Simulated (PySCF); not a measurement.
**doublet [CSe2]−: levels of theory compared**

We compute a comparison of 6 runs (U-r2SCAN/aug-cc-pVDZ, U-revPBE/aug-cc-pVDZ, UB2PLYP/aug-cc-pVDZ, UCAM-B3LYP/aug-cc-pVDZ, UM06-2X/aug-cc-pVDZ, USCS-MP2/aug-cc-pVDZ) of doublet [CSe2]−. 

The results are computed with PySCF 2.14.0.

3 further runs of the same task are left out: 3 set aside as unsound or not needed.

### 1 The molecule

The species is [CSe2]− (3 atoms), meant as a doublet with charge -1. SMILES of the parent species: `[Se]=C=[Se]`. Geometry: a GFN2-xTB relaxation, a rough one for these elements and not checked as a minimum. That shape belongs to the parent species and isn't relaxed for this state.

Bond lengths: Se1–C2 1.682 Å, C2–Se3 1.682 Å. Angles: Se1–C2–Se3 180.0°.

### 2 The energy at U-r2SCAN/aug-cc-pVDZ (run 1)

Contents of mol.xyz:

```xyz
3
CSe2
Se    -1.260920     0.947530    -0.584010
C      0.000150     0.000280     0.000100
Se     1.260770    -0.947810     0.583910
```

Contents of job.py:

```python
from pyscf import gto, dft

mol = gto.M(
    atom='mol.xyz',
    basis='aug-cc-pvdz',
    verbose=4,
    max_memory=1860,
    spin=1,
    charge=-1,
)

ks = dft.UKS(mol)
ks.xc = 'r2scan'
ks.grids.level = 5
ks.conv_tol = 1e-10
ks.kernel()
if not ks.converged:
    ks = ks.newton().run(ks.mo_coeff, ks.mo_occ)

e_final = ks.e_tot
print('Final energy', e_final)
```

Command:

```bash
$ OMP_NUM_THREADS=1 python job.py
```

Standard output:

```text
PySCF version 2.14.0

[... 53 lines left out ...]
[... the frontier-level lines of each cycle are left out ...]
[... 3 lines left out ...]
[... 54 lines left out ...]
converged SCF energy = -4841.12130611024  <S^2> = 0.7595746  2S+1 = 2.0095518
Final energy -4841.121306110237
```

Run time: 58 s. Hardware: 1 thread of Arm Neoverse V1, shared host; peak memory 0.52 GiB.

### 3 The energy at U-revPBE/aug-cc-pVDZ (run 2)

Contents of input.py:

```python
from pyscf import gto, dft

system = gto.M(
    atom='''
Se    -2.382793     1.790572    -1.103619
C      0.000283     0.000529     0.000189
Se     2.382510    -1.791101     1.103430
''',
    charge=-1,
    spin=1,
    unit='bohr',
    verbose=4,
    max_memory=1860,
    basis='aug-cc-pvdz',
)

mf = dft.UKS(system)
mf.xc = 'revpbe'
mf.conv_tol = 1e-10
mf.grids.level = 5
mf.kernel()
if not mf.converged:
    mf = mf.newton().run(mf.mo_coeff, mf.mo_occ)

e_tot = mf.e_tot
print('Final energy', e_tot)
```

Command:

```bash
$ OMP_NUM_THREADS=1 python input.py
```

Standard output:

```text
PySCF version 2.14.0

[... 52 lines left out ...]
[... the frontier-level lines of each cycle are left out ...]
[... 3 lines left out ...]
[... 50 lines left out ...]
converged SCF energy = -4840.76241897478  <S^2> = 0.75392028  2S+1 = 2.0039164
Final energy -4840.762418974785
```

It took 28 s on 1 thread of Arm Neoverse V1, shared host; peak memory 0.51 GiB.

Runs 3 to 5 aren't shown in full; the table further down has their settings and results.

### 4 A single-point energy at USCS-MP2/aug-cc-pVDZ (run 6)

Contents of input.py:

```python
from pyscf import gto, mp

mol = gto.M(
    atom=[
    ('Se', (-1.260920, 0.947530, -0.584010)),
    ('C', (0.000150, 0.000280, 0.000100)),
    ('Se', (1.260770, -0.947810, 0.583910)),
],
    spin=1,
    verbose=3,
    basis='aug-cc-pvdz',
    charge=-1,
    max_memory=1860,
)

mf = mol.UHF()
mf.conv_tol = 1e-10
mf.kernel()
if not mf.converged:
    mf = mf.newton().run(mf.mo_coeff, mf.mo_occ)

pt = mp.MP2(mf, frozen=19).run()
e_tot = mf.e_tot + 1.2 * pt.e_corr_os + pt.e_corr_ss / 3
print('Final energy', e_tot)
```

Command:

```bash
$ OMP_NUM_THREADS=1 python input.py
```

Standard output:

```text
converged SCF energy = -4837.4854578464  <S^2> = 0.78538541  2S+1 = 2.0350778
E(UMP2) = -4837.88580551754  E_corr = -0.400347671139072
E(SCS-UMP2) = -4837.86220535108  E_corr = -0.376747504681324
Final energy -4837.862205351082
```

Run time: 5.7 s. Hardware: 1 thread of Arm Neoverse V1, shared host; peak memory 0.26 GiB.

### 5 All runs side by side

| run | level | frozen core orbitals | integration grid | energy (Eh) | HOMO energy (eV) | LUMO energy (eV) | ⟨S²⟩ | wall time |
| --- | --- | --- | --- | --- | --- | --- | --- | --- |
| 1 | U-r2SCAN/aug-cc-pVDZ | – | 5 | -4841.121306 | 1.97 | 2.45 | 0.760 | 58 s |
| 2 | U-revPBE/aug-cc-pVDZ | – | 5 | -4840.762419 | 2.16 | 2.32 | 0.754 | 28 s |
| 3 | UB2PLYP/aug-cc-pVDZ | 19 | 5 | -4840.289662 | 0.31 | 4.01 | 0.764 | 33 s |
| 4 | UCAM-B3LYP/aug-cc-pVDZ | – | 5 | -4841.384328 | 0.09 | 3.95 | 0.759 | 52 s |
| 5 | UM06-2X/aug-cc-pVDZ | – | 5 | -4841.208568 | 0.50 | 3.63 | 0.757 | 56 s |
| 6 | USCS-MP2/aug-cc-pVDZ | 19 | – | -4837.862205 | -1.41 | 4.82 | 0.785 | 5.7 s |

### 6 What came out

| quantity | value |
| --- | --- |
| run 6: total energy | -4837.86221 Eh |
| run 6: HOMO energy (Hartree–Fock orbitals) (highest over α and β) | -1.41 eV |
| run 6: LUMO energy (Hartree–Fock orbitals) (lowest over α and β) | 4.82 eV |
| run 6: correlation energy (19 core orbitals frozen) | -376.7 mEh |
| run 6: ⟨S²⟩ of the reference determinant | 0.785 |

**Reading.** Totals of different functionals can't be ranked against each other. In runs 1, 2, 3, 4, 5 the HOMO lies above zero, so the outermost electron may be held by the basis alone. All runs together took 3.9 min, the longest 58 s.
